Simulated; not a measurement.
# Zn started in the widest void in zincblende ZnSe, 65 atoms, charge +2

How high is the barrier for this jump? The start is relaxed, a band joins it to the far end, and PBEsol and HSE06 are the levels used.

Program: an electronic-structure code, PAW, plane waves. These are calculated values, not measurements.

### Step 1. The system as built

65 atoms (33 Zn, 32 Se); a = 11.267 Å, b = 11.267 Å, c = 11.267 Å, α = 90.00°, β = 90.00°, γ = 90.00°. All atoms were shaken off their sites by about 0.02 Å along each axis. Defect site 1: (0.500, 0.500, 0.750).

Steps to follow: (2) PBEsol relaxation at the single k point (¼, ¼, ¼), on 1 × NVIDIA GB200 with 8 threads of Arm Neoverse-V2; (3) HSE06 single point at the single k point (¼, ¼, ¼), on 1 × NVIDIA GB200 with 8 threads of Arm Neoverse-V2; (4) PBEsol band at the single k point (¼, ¼, ¼), on 1 × NVIDIA GB200 with 8 threads of Arm Neoverse-V2; (5) HSE06 single point at the single k point (¼, ¼, ¼), on 1 × NVIDIA GB200 with 8 threads of Arm Neoverse-V2.

### Step 2. Relaxation of the positions (PBEsol)

The input, in.yaml:

```yaml
crystal:
  lattice:
    - [11.266746, 0.000000, 0.000000]
    - [0.000000, 11.266746, 0.000000]
    - [0.000000, 0.000000, 11.266746]
  atoms:
    - { symbol: Zn, position: [0.999148, 0.003085, 0.001408] }
    - { symbol: Zn, position: [0.000661, 0.000557, 0.502804] }
    - { symbol: Zn, position: [0.997822, 0.499453, 0.000878] }
    - { symbol: Zn, position: [0.996689, 0.497358, 0.500511] }
    - { symbol: Zn, position: [0.499145, 0.003433, 0.998921] }
    - { symbol: Zn, position: [0.501020, 0.999046, 0.499136] }
    - { symbol: Zn, position: [0.497353, 0.502589, 0.997351] }
    - { symbol: Zn, position: [0.498931, 0.501512, 0.498076] }
    - { symbol: Zn, position: [0.248701, 0.247134, 0.001295] }
    - { symbol: Zn, position: [0.252133, 0.249773, 0.500000] }
    - { symbol: Zn, position: [0.249750, 0.749179, 0.996963] }
    - { symbol: Zn, position: [0.250099, 0.746723, 0.498260] }
    - { symbol: Zn, position: [0.750901, 0.252324, 0.001503] }
    - { symbol: Zn, position: [0.746734, 0.250937, 0.499712] }
    - { symbol: Zn, position: [0.749689, 0.747687, 0.996830] }
    - { symbol: Zn, position: [0.748751, 0.750084, 0.497365] }
    - { symbol: Zn, position: [0.250486, 0.003429, 0.249435] }
    - { symbol: Zn, position: [0.252860, 0.999074, 0.749911] }
    - { symbol: Zn, position: [0.248596, 0.502585, 0.249498] }
    - { symbol: Zn, position: [0.251167, 0.500377, 0.749230] }
    - { symbol: Zn, position: [0.753915, 0.000445, 0.252791] }
    - { symbol: Zn, position: [0.751500, 0.999329, 0.751410] }
    - { symbol: Zn, position: [0.752492, 0.500179, 0.251213] }
    - { symbol: Zn, position: [0.747215, 0.498055, 0.751462] }
    - { symbol: Zn, position: [0.998815, 0.245117, 0.247255] }
    - { symbol: Zn, position: [0.999231, 0.248215, 0.748931] }
    - { symbol: Zn, position: [0.001429, 0.752866, 0.249729] }
    - { symbol: Zn, position: [0.003567, 0.751583, 0.750557] }
    - { symbol: Zn, position: [0.499139, 0.250637, 0.247753] }
    - { symbol: Zn, position: [0.500477, 0.251832, 0.747317] }
    - { symbol: Zn, position: [0.497601, 0.746477, 0.250591] }
    - { symbol: Zn, position: [0.500892, 0.749752, 0.745142] }
    - { symbol: Zn, position: [0.499593, 0.499330, 0.750723] }
    - { symbol: Se, position: [0.122524, 0.125847, 0.126248] }
    - { symbol: Se, position: [0.125526, 0.125898, 0.625080] }
    - { symbol: Se, position: [0.123564, 0.625878, 0.125320] }
    - { symbol: Se, position: [0.126638, 0.623019, 0.623218] }
    - { symbol: Se, position: [0.627877, 0.123755, 0.128902] }
    - { symbol: Se, position: [0.626237, 0.126200, 0.625885] }
    - { symbol: Se, position: [0.625287, 0.624187, 0.124311] }
    - { symbol: Se, position: [0.625284, 0.626342, 0.628164] }
    - { symbol: Se, position: [0.374027, 0.378402, 0.121611] }
    - { symbol: Se, position: [0.375014, 0.375678, 0.624960] }
    - { symbol: Se, position: [0.373833, 0.875113, 0.124987] }
    - { symbol: Se, position: [0.378476, 0.872651, 0.623414] }
    - { symbol: Se, position: [0.874837, 0.375320, 0.122658] }
    - { symbol: Se, position: [0.876451, 0.375862, 0.622882] }
    - { symbol: Se, position: [0.875761, 0.878025, 0.123882] }
    - { symbol: Se, position: [0.870394, 0.877919, 0.624262] }
    - { symbol: Se, position: [0.375623, 0.123163, 0.374712] }
    - { symbol: Se, position: [0.377104, 0.125827, 0.875023] }
    - { symbol: Se, position: [0.375270, 0.627067, 0.377779] }
    - { symbol: Se, position: [0.373869, 0.623447, 0.872953] }
    - { symbol: Se, position: [0.874772, 0.125469, 0.373365] }
    - { symbol: Se, position: [0.871553, 0.123524, 0.876327] }
    - { symbol: Se, position: [0.879191, 0.624151, 0.375043] }
    - { symbol: Se, position: [0.877330, 0.626355, 0.873491] }
    - { symbol: Se, position: [0.125491, 0.375038, 0.377633] }
    - { symbol: Se, position: [0.123348, 0.374525, 0.871394] }
    - { symbol: Se, position: [0.123336, 0.876010, 0.371661] }
    - { symbol: Se, position: [0.124128, 0.877947, 0.876863] }
    - { symbol: Se, position: [0.625349, 0.374053, 0.373039] }
    - { symbol: Se, position: [0.627860, 0.373570, 0.872671] }
    - { symbol: Se, position: [0.624443, 0.871891, 0.376402] }
    - { symbol: Se, position: [0.625160, 0.874489, 0.877803] }
  symmetry: { detect: false }
kpoints:
  mp_grid: { grid: [1, 1, 1], shift: [0.25, 0.25, 0.25] }
hamiltonian:
  xc: pbesol
total_charge: 2
scf:
  occupations: { method: fermi_dirac, width: 0.01 }
relax:
  f_tol: 0.03
  max_steps: 80
  escape_saddle: false
  adjacent_minimum: "off"
output:
  forces: true
  eigenvalues: true
  populations: true
  charged_corrections: { epsilon: 8.6 }
```

Command:

```console
$ dft run in.yaml --threads 8 --pin off --max-ram 118750MiB --runs-dir r --events-out ev --progress --plain --backend cuda --devices 0, --max-vram 170GiB
```

After this run come: HSE06 on the final geometry; Nudged elastic band for the jump; HSE06 single point.

**Question.** What will these runs give? Wanted: for each run, top filled to lowest empty.

The runs gave:

| level | time | top filled to lowest empty (eV) |
| --- | --- | --- |
| PBEsol, relaxation | 4.6 s (GPU) | 2.05 |
| HSE06 | 42 s (GPU) | 3.16 |
| HSE06, at the band's top | 43 s (GPU) | 2.66 |

```
                   quantity                             value
                 relaxation  5 recorded steps, 1.14 eV gained
              largest shift                     0.23 Å (Zn11)
barrier forwards, backwards                     0.48, 0.08 eV
                       jump                      Zn by 2.47 Å
            band iterations                                 4
    top less start by HSE06                           0.59 eV
```

**In words.** The relaxation lowers the energy by 1.14 eV; the largest shift is 0.23 Å (Zn11). The PBEsol barrier is 0.48 eV forwards and 0.08 eV back, about 18 times kT at 300 K, without charge corrections. The cell's size and k points aren't converged for it. The top is a first-order saddle. On the same two geometries HSE06 gives 0.59 eV. At the same k points, PBEsol gives a spacing 1.10 eV smaller than the 3.16 eV of HSE06. In a defect cell this spacing can involve defect levels, so it need not be the gap. No spin–orbit coupling is included; with elements this heavy it would shift the edges.
